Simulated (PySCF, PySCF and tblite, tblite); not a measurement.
# C₇H₁₃+: a path driven as a shift of bonds, and NMR exchange, part 2 of 2

PySCF and tblite. Atoms count from 0.

## (11) Shieldings, start: PBE0/pcSseg-1

What the job is given:

```
{"job": {"kind": "nmr", "xc": "PBE0", "basis": "pcSseg-1", "pop": false}, "charge": 1, "multiplicity": 1}
C     -0.795727     1.953444     0.488819
C     -0.562812     0.539948     0.205065
C     -1.402114    -0.563831     0.681721
C     -0.873855    -1.838337    -0.001197
C      0.601082    -1.498614    -0.256137
C      0.570589     0.017429    -0.561422
C      1.878857     0.798243    -0.609091
H     -0.519414     2.589498    -0.368768
H     -1.807582     2.175750     0.850537
H     -0.064278     2.228922     1.280367
H     -1.137989    -0.576877     1.769825
H     -2.484268    -0.355912     0.664630
H     -1.410361    -1.992113    -0.951542
H     -1.022186    -2.736585     0.611107
H      1.212009    -1.665115     0.647327
H      1.054872    -2.073881    -1.073363
H      0.059223     0.111086    -1.566163
H      1.736925     1.842194    -0.923806
H      2.359138     0.792055     0.381894
H      2.567822     0.324235    -1.321318
```

The program printed:

```text
coarse grid: 15664 points
cycle   1  E = -273.8281330140  dE =  9.436e-01  |g| = 4.176e-01  |ddm| = 3.810e+00
cycle   2  E = -273.8074821435  dE =  2.065e-02  |g| = 5.219e-01  |ddm| = 9.582e-01
cycle   3  E = -273.8728821885  dE = -6.540e-02  |g| = 5.703e-02  |ddm| = 4.655e-01
cycle   4  E = -273.8735709698  dE = -6.888e-04  |g| = 2.505e-02  |ddm| = 6.871e-02
cycle   5  E = -273.8737317404  dE = -1.608e-04  |g| = 3.675e-03  |ddm| = 2.478e-02
cycle   6  E = -273.8737348687  dE = -3.128e-06  |g| = 8.956e-04  |ddm| = 5.087e-03
final grid: 148296 points
cycle   7  E = -273.9161463176  dE = -4.393e-05  |g| = 7.414e-03  |ddm| = 3.934e-02
cycle   8  E = -273.9161436055  dE =  2.712e-06  |g| = 8.204e-03  |ddm| = 1.329e-02
cycle   9  E = -273.9161608422  dE = -1.724e-05  |g| = 5.170e-04  |ddm| = 7.309e-03
cycle  10  E = -273.9161608962  dE = -5.400e-08  |g| = 1.930e-04  |ddm| = 6.817e-04
cycle  11  E = -273.9161609052  dE = -9.015e-09  |g| = 2.680e-05  |ddm| = 1.918e-04
cycle  12  E = -273.9161609054  dE = -1.691e-10  |g| = 7.824e-06  |ddm| = 3.430e-05
converged SCF energy = -273.9161609054

GIAO shielding tensors (ppm)
atom      isotropic    diamagn.    paramagn.     s11        s22        s33       span
  0 C      145.493     248.934    -103.441    106.436    161.182    168.860     62.424
  1 C     -161.162     271.300    -432.461   -326.849   -289.048    132.412    459.260
  2 C      116.796     252.926    -136.130     90.321    117.681    142.386     52.065
  3 C      157.321     249.989     -92.669    133.107    165.970    172.885     39.777
  4 C      147.202     249.569    -102.368    112.231    159.072    170.302     58.071
  5 C      101.260     255.675    -154.415     69.184    107.854    126.743     57.559
  6 C      168.398     245.309     -76.911    156.312    163.798    185.083     28.771
  7 H       27.224      28.608      -1.384     22.978     27.314     31.379      8.401
  8 H       27.185      27.851      -0.667     23.058     26.924     31.573      8.515
  9 H       28.037      27.898       0.139     23.978     26.964     33.169      9.190
 10 H       27.928      29.754      -1.826     23.369     27.158     33.257      9.888
 11 H       26.805      29.304      -2.500     22.570     26.405     31.439      8.868
 12 H       29.051      29.994      -0.943     24.460     26.897     35.797     11.336
 13 H       28.479      28.399       0.080     23.897     25.838     35.702     11.805
 14 H       29.238      31.427      -2.189     24.643     28.578     34.492      9.849
 15 H       28.345      29.889      -1.544     23.625     26.912     34.499     10.874
 16 H       28.526      32.229      -3.702     23.654     28.864     33.062      9.408
 17 H       29.095      28.987       0.108     24.394     27.725     35.167     10.773
 18 H       29.913      29.394       0.519     26.084     27.359     36.297     10.214
 19 H       28.988      27.557       1.431     23.911     27.388     35.664     11.753
```

It took 23 s on 1 thread of Arm Neoverse V1, shared host; peak memory 0.86 GiB.

In short: HOMO -13.90 eV, LUMO -7.92 eV.

## (12) Shieldings, saddle of leg 1: PBE0/pcSseg-1

What the job is given:

```
{"job": {"kind": "nmr", "xc": "PBE0", "basis": "pcSseg-1", "pop": false}, "charge": 1, "multiplicity": 1}
C     -0.448060     1.788524     0.985752
C     -0.681882     0.693891     0.154307
C     -1.563216    -0.474485     0.608381
C     -0.931283    -1.723529    -0.032789
C      0.548793    -1.360776    -0.168658
C      0.576170     0.068048    -0.727295
C      1.871506     0.844871    -0.629194
H     -1.070132     1.318219    -0.713287
H     -0.939005     1.899985     1.963528
H      0.198499     2.614224     0.662389
H     -1.530217    -0.538286     1.707480
H     -2.614569    -0.323564     0.324677
H     -1.365950    -1.904842    -1.028597
H     -1.097754    -2.629021     0.565578
H      1.053172    -1.381497     0.812576
H      1.100622    -2.027552    -0.850443
H      0.233643     0.038512    -1.772033
H      1.782676     1.870001    -1.021692
H      2.246407     0.887309     0.405851
H      2.630580     0.339969    -1.246531
```

The program printed:

```text
coarse grid: 15664 points
cycle   1  E = -273.7653658811  dE =  8.829e-01  |g| = 3.970e-01  |ddm| = 3.792e+00
cycle   2  E = -273.7063891955  dE =  5.898e-02  |g| = 6.110e-01  |ddm| = 1.086e+00
cycle   3  E = -273.8094317345  dE = -1.030e-01  |g| = 1.324e-01  |ddm| = 6.339e-01
cycle   4  E = -273.8136109679  dE = -4.179e-03  |g| = 4.070e-02  |ddm| = 1.423e-01
cycle   5  E = -273.8140038852  dE = -3.929e-04  |g| = 7.854e-03  |ddm| = 3.620e-02
cycle   6  E = -273.8140180569  dE = -1.417e-05  |g| = 2.503e-03  |ddm| = 7.868e-03
cycle   7  E = -273.8140196667  dE = -1.610e-06  |g| = 3.761e-04  |ddm| = 2.910e-03
final grid: 148296 points
cycle   8  E = -273.8577312478  dE = -4.907e-05  |g| = 8.172e-03  |ddm| = 3.611e-02
cycle   9  E = -273.8577240320  dE =  7.216e-06  |g| = 9.864e-03  |ddm| = 1.526e-02
cycle  10  E = -273.8577485701  dE = -2.454e-05  |g| = 1.555e-03  |ddm| = 8.941e-03
cycle  11  E = -273.8577491755  dE = -6.054e-07  |g| = 3.479e-04  |ddm| = 1.511e-03
cycle  12  E = -273.8577492075  dE = -3.205e-08  |g| = 7.009e-05  |ddm| = 3.740e-04
cycle  13  E = -273.8577492088  dE = -1.215e-09  |g| = 2.013e-05  |ddm| = 1.039e-04
cycle  14  E = -273.8577492089  dE = -1.008e-10  |g| = 4.986e-06  |ddm| = 2.232e-05
converged SCF energy = -273.8577492089

GIAO shielding tensors (ppm)
atom      isotropic    diamagn.    paramagn.     s11        s22        s33       span
  0 C     -123.054     255.305    -378.359   -340.173   -178.309    149.320    489.493
  1 C       60.554     260.880    -200.327    -14.731     43.834    152.558    167.290
  2 C      149.744     247.050     -97.306    124.852    154.967    169.411     44.559
  3 C      158.586     248.606     -90.021    139.746    163.383    172.628     32.883
  4 C      130.966     249.819    -118.853    102.736    132.135    158.028     55.292
  5 C       80.063     251.885    -171.822     19.063     70.017    151.108    132.045
  6 C      152.897     247.155     -94.258    135.145    144.315    179.232     44.087
  7 H       25.523      30.238      -4.715     22.220     24.702     29.647      7.428
  8 H       19.251      28.226      -8.975      7.911     22.507     27.336     19.425
  9 H       19.153      29.234     -10.082      6.394     22.898     28.166     21.772
 10 H       28.542      30.370      -1.828     24.206     26.391     35.029     10.822
 11 H       28.464      28.297       0.168     24.471     25.911     35.011     10.541
 12 H       29.029      29.755      -0.726     24.861     26.714     35.511     10.649
 13 H       28.730      28.221       0.509     24.256     25.769     36.164     11.908
 14 H       29.302      31.482      -2.180     25.354     28.570     33.981      8.627
 15 H       28.502      29.727      -1.225     24.079     26.509     34.918     10.840
 16 H       26.714      32.990      -6.277     24.983     26.011     29.147      4.165
 17 H       28.645      29.113      -0.468     25.023     26.752     34.159      9.136
 18 H       29.947      30.101      -0.154     26.554     28.125     35.162      8.608
 19 H       28.847      27.384       1.464     24.400     26.413     35.728     11.327
```

Run time: 33 s. Hardware: 1 thread of Arm Neoverse V1, shared host; peak memory 0.86 GiB.

In short: HOMO -13.61 eV, LUMO -8.94 eV.

The fields below are evaluated on a grid from the run's orbitals.

Frontier orbitals at PBE0/pcSseg-1, with the share of their density that lies nearest to each atom:

| orbital | energy (eV) | lies on |
| --- | --- | --- |
| HOMO | -13.61 | H12 24 %; H14 17 %; C3 13 % |
| LUMO | -8.94 | C0 49 %; H7 13 %; H8, H9 about 9 % each |

ELF in a plane through or near 8 of the atoms.

Ten even steps from ' ' (0.00) to '@' (1.00):
```
                                                        
                                                        
                                                        
                      ::++##++                          
              ..--::..++%%@@%%..                        
            ::@@@@@@%%**%%@@##                          
            --@@@@@@@@--%%++==    ----::..              
              ::%%@@##**%%@@**++++**##**--              
                      --****++%%##..--++::              
        ..==++++==--..::==**--::--##%%##::              
        ..==++**++++**++++++::  ::**********++..        
          ..--==++::####**%%##++%%##--==@@@@@@**        
          --**@@@@%%==::--**::--++%%++**@@@@@@==        
          ##@@@@@@@@--  ..**@@@@%%--....::--::          
          ++%%@@@@%%    ..@@@@@@@@++                    
              ::..      ..%%@@@@@@==                    
                          ::****==                      
                                                        
                                                        
                                                        
```
The map spans 10.6 Å across and 10.7 Å up, centred on the molecule. Atoms in the plane (x, y in Å): C0 (-0.7, 1.9), C2 (1.5, 0.8), C3 (1.8, -0.7), C4 (0.5, -1.3), C6 (-2.0, -0.7), H9 (-1.8, 2.0), H15 (0.5, -2.4), H19 (-2.3, -1.8).

log10 of the density (e/Å³) in the same plane.

Ten even steps from '0' (-4.0) to '9' (2.0):
```
0000000000000000000000000000
0000000000000000000000000000
0000000001122221000000000000
0000000122334432210000000000
0000001234455543322211000000
0000012455666654333332100000
0000023466789655455543210000
0000123455667666666654320000
0001233444556666677654321000
0012345555555655666654321000
0012345666666655566665432000
0012345688666666677766542100
0002345666655678766665432000
0001345665444566654444321000
0000234444334566543322210000
0000012222223444432210000000
0000000111112233321100000000
0000000000000111100000000000
0000000000000000000000000000
0000000000000000000000000000
```
The map spans 10.6 Å across and 10.7 Å up, centred on the molecule. Atoms in the plane (x, y in Å): C0 (-0.7, 1.9), C2 (1.5, 0.8), C3 (1.8, -0.7), C4 (0.5, -1.3), C6 (-2.0, -0.7), H9 (-1.8, 2.0), H15 (0.5, -2.4), H19 (-2.3, -1.8).

On the surface of density 0.002 e/bohr³ the electrostatic potential runs from 3.45 to 6.26 V.

## (13) Shieldings, end: PBE0/pcSseg-1

What the job is given:

```
{"job": {"kind": "nmr", "xc": "PBE0", "basis": "pcSseg-1", "pop": false}, "charge": 1, "multiplicity": 1}
C     -0.222087     1.357213     0.345747
C     -1.502959     0.760866     0.136483
C     -1.861672    -0.483197     0.765026
C     -0.942767    -1.499668    -0.095080
C      0.515880    -1.083101    -0.030446
C      0.737069     0.338183    -0.537139
C      2.166184     0.856063    -0.422043
H     -2.113877     1.114555    -0.707039
H      0.147402     1.284292     1.377645
H     -0.106909     2.362961    -0.075150
H     -1.530747    -0.557801     1.810335
H     -2.913734    -0.769117     0.643083
H     -1.308082    -1.531073    -1.132570
H     -1.135143    -2.485496     0.354048
H      0.906373    -1.184280     0.996069
H      1.107884    -1.768544    -0.661111
H      0.403069     0.411882    -1.584576
H      2.258311     1.887418    -0.790548
H      2.525579     0.816856     0.617203
H      2.821138     0.221355    -1.040029
```

The program printed:

```text
coarse grid: 15664 points
cycle   1  E = -273.8151664059  dE =  8.575e-01  |g| = 3.677e-01  |ddm| = 3.755e+00
cycle   2  E = -273.7807246463  dE =  3.444e-02  |g| = 5.198e-01  |ddm| = 8.422e-01
cycle   3  E = -273.8507317850  dE = -7.001e-02  |g| = 7.940e-02  |ddm| = 4.718e-01
cycle   4  E = -273.8521300086  dE = -1.398e-03  |g| = 3.193e-02  |ddm| = 8.324e-02
cycle   5  E = -273.8523702552  dE = -2.402e-04  |g| = 6.386e-03  |ddm| = 2.567e-02
cycle   6  E = -273.8523791206  dE = -8.865e-06  |g| = 2.409e-03  |ddm| = 6.814e-03
final grid: 148296 points
cycle   7  E = -273.8962829748  dE = -5.432e-05  |g| = 7.739e-03  |ddm| = 3.927e-02
cycle   8  E = -273.8962771508  dE =  5.824e-06  |g| = 9.228e-03  |ddm| = 1.327e-02
cycle   9  E = -273.8962987509  dE = -2.160e-05  |g| = 9.230e-04  |ddm| = 7.360e-03
cycle  10  E = -273.8962989478  dE = -1.970e-07  |g| = 3.042e-04  |ddm| = 9.884e-04
cycle  11  E = -273.8962989716  dE = -2.374e-08  |g| = 7.365e-05  |ddm| = 3.081e-04
cycle  12  E = -273.8962989727  dE = -1.142e-09  |g| = 3.327e-05  |ddm| = 9.334e-05
cycle  13  E = -273.8962989730  dE = -2.840e-10  |g| = 5.111e-06  |ddm| = 3.043e-05
converged SCF energy = -273.8962989730

GIAO shielding tensors (ppm)
atom      isotropic    diamagn.    paramagn.     s11        s22        s33       span
  0 C      105.600     254.589    -148.989     50.160    107.870    158.768    108.608
  1 C     -113.279     258.376    -371.656   -330.347   -167.335    157.844    488.191
  2 C      118.763     253.815    -135.053     75.429    122.844    158.015     82.586
  3 C      116.045     251.986    -135.941     26.853    150.328    170.953    144.100
  4 C      145.786     251.104    -105.318    136.439    145.518    155.401     18.962
  5 C       84.367     253.924    -169.557    -31.387    133.795    150.694    182.081
  6 C      153.499     244.920     -91.422    128.511    148.343    183.642     55.131
  7 H       19.353      29.989     -10.636      9.951     23.485     24.624     14.673
  8 H       27.441      31.679      -4.238     24.112     26.681     31.530      7.419
  9 H       27.126      30.621      -3.496     23.983     25.758     31.638      7.655
 10 H       27.428      30.029      -2.601     23.915     25.619     32.750      8.836
 11 H       27.187      27.891      -0.704     24.036     24.636     32.890      8.854
 12 H       27.884      31.081      -3.197     23.384     27.301     32.967      9.583
 13 H       27.177      28.550      -1.373     21.341     25.844     34.347     13.006
 14 H       29.758      32.145      -2.387     25.628     29.063     34.582      8.954
 15 H       29.314      30.497      -1.183     24.802     27.501     35.639     10.838
 16 H       27.018      33.806      -6.788     25.217     25.976     29.861      4.644
 17 H       29.348      27.668       1.680     25.127     26.871     36.048     10.921
 18 H       28.961      28.650       0.311     25.647     27.747     33.487      7.840
 19 H       28.968      27.429       1.540     24.407     26.307     36.191     11.783
```

Run time: 25 s. Hardware: 1 thread of Arm Neoverse V1, shared host; peak memory 0.88 GiB.

Key values: HOMO -14.02 eV, LUMO -8.19 eV.

## (14) Kinetics and line shapes

What the job is given:

```
{"job": {"smiles": "C[C+]1CCCC1C", "charge": 1, "mult": 1, "motion": "shift", "what": "1,2-shift in a cation", "atoms": [7, 0, 1], "drives": [{"terms": [["d", [7, 0], 1], ["d", [7, 1], -1]], "neg": true, "n": 14}], "study": "path", "level": {"kind": "nmr", "xc": "PBE0", "basis": "pcSseg-1"}, "fields": [80, 300, 360], "first": 0, "seed": 575, "refine": {"xc": "B3LYP", "basis": "def2-SVP"}, "kind": "path"}, "charge": 1, "multiplicity": 1}
C     -0.763471     1.936268     0.520857
C     -0.562200     0.541925     0.197430
C     -1.397098    -0.546625     0.679221
C     -0.862946    -1.821913     0.016684
C      0.598830    -1.476529    -0.273748
C      0.540350     0.026583    -0.606880
C      1.857522     0.791440    -0.597399
H     -0.627363     2.575148    -0.354844
H     -1.721204     2.136029     0.994944
H      0.040684     2.247940     1.200096
H     -1.245786    -0.590601     1.768798
H     -2.469286    -0.368105     0.560082
H     -1.401664    -2.007877    -0.913308
H     -0.969237    -2.698556     0.649194
H      1.218730    -1.625229     0.611407
H      1.018302    -2.065191    -1.084629
H      0.126178     0.096710    -1.632658
H      1.739766     1.806024    -0.968067
H      2.260956     0.830872     0.411769
H      2.578870     0.283230    -1.230461
```

The program printed:

```text
stationary points (kcal/mol above the start)
  n  kind          group   xTB      DFT    lowest mode
  0  minimum      C1       0.00     0.00     108.8
  1  saddle       C1      34.99    36.51    -217.0
  2  minimum      C1      13.23    12.17     100.4

GFN2-xTB energies: T/K, barrier G, reaction G (kcal/mol), k forward, k back (1/s)
 150.00    34.39    14.89   2.49e-38   1.24e-16
 200.00    34.52    15.01   7.92e-26   1.98e-09
 250.00    34.68    15.14   2.52e-18   4.28e-05
 298.15    34.85    15.27   1.77e-13     0.0277
 350.00    35.04    15.43   9.57e-10       4.11
 400.00    35.24    15.58   4.63e-07        152
 500.00    35.66    15.91     0.0027   2.42e+04

B3LYP-D3(BJ)/def2-SVP energies: T/K, barrier G, reaction G (kcal/mol), k forward, k back (1/s)
 150.00    35.08    12.54    2.4e-39   4.47e-21
 200.00    35.22    12.65   1.37e-26   9.21e-13
 250.00    35.38    12.78   6.18e-19   9.26e-08
 298.15    35.55    12.92   5.46e-14   0.000162
 350.00    35.74    13.08   3.51e-10     0.0513
 400.00    35.94    13.23   1.93e-07       3.27
 500.00    36.36    13.56    0.00134   1.13e+03

PBE0/pcSseg-1 + D3(BJ) energies: T/K, barrier G, reaction G (kcal/mol), k forward, k back (1/s)
 150.00    35.90    13.83   1.54e-40   2.16e-20
 200.00    36.04    13.94   1.74e-27      3e-12
 250.00    36.20    14.07   1.19e-19   2.38e-07
 298.15    36.37    14.21   1.37e-14   0.000357
 350.00    36.56    14.37   1.08e-10      0.101
 400.00    36.76    14.52   6.87e-08       5.91
 500.00    37.18    14.85   0.000585   1.81e+03
```

Barriers by level (kcal/mol; entropies in cal/(mol K)). Zero-point and thermal terms come from xTB in every row. ΔG‡ leaves symmetry out; the rate counts one path; effective ΔG‡, where given, is the barrier that would give that rate by Eyring's equation alone:

```csv
level,ΔE‡,with zero-point,ΔH‡,ΔS‡,ΔG‡ (298 K),ΔE of reaction,k at 298 K (1/s),effective ΔG‡
GFN2-xTB,34.99,34.25,33.79,-3.6,34.85,13.23,1.8e-13,34.85
B3LYP-D3(BJ)/def2-SVP,35.69,34.94,34.48,-3.6,35.55,10.88,5.5e-14,35.55
PBE0/pcSseg-1 + D3(BJ),36.51,35.76,35.30,-3.6,36.37,12.17,1.4e-14,36.37
```

Sites that the driver pairs across this motion, and where their lines would merge (no couplings; faster rotations or exchange between molecules can average them sooner):

| nucleus | sites: shielding (ppm) | proton frequency (MHz) | spread (Hz) | coalescence (K) | lines at 298 K |
| --- | --- | --- | --- | --- | --- |
| ¹³C | C1: -161.2; C1 (end): -113.3 | 360 | 4335 | not given | – |
| ¹³C | C3: 157.3; C3 (end): 116.0 | 360 | 3737 | not given | – |
| ¹³C | C0: 145.5; C0 (end): 105.6 | 360 | 3612 | not given | – |
| ¹H | H7, H8, H9: 27.48; H7 (end): 19.35; H8 (end): 27.44; H9 (end): 27.13 | 360 | 2926 | not given | – |
| ¹³C | C5: 101.3; C5 (end): 84.4 | 360 | 1530 | not given | – |
| ¹³C | C6: 168.4; C6 (end): 153.5 | 360 | 1349 | not given | – |
| ¹H | H16: 28.53; H16 (end): 27.02 | 360 | 543 | not given | – |
| ¹H | H13: 28.48; H13 (end): 27.18 | 360 | 468 | not given | – |

A dash: the driver gave no coalescence for this row (it judged the minor form too scarce).

Rows that set an atom against itself at the end compare its shielding in the two forms.

## (15) Summary of results

This closing draws on all 2 parts.

| quantity | value |
| --- | --- |
| barrier (PBE0/pcSseg-1 + D3(BJ)) | ΔE‡ 36.5, ΔG‡(298 K) 36.4 kcal/mol |
| barrier (GFN2-xTB) | ΔE‡ 35.0 kcal/mol |
| rate at 298 K | 1.4e-14 s⁻¹ |
| end of the path | 12.2 kcal/mol from the start |

What this shows: DFT puts the top 36.5 kcal/mol above the start (xTB: 35.0); the rate from the DFT barrier is 1.4e-14 s⁻¹ at 298 K. An error of 1.4 kcal/mol changes that rate tenfold. It was not proven that each saddle links the two ends.
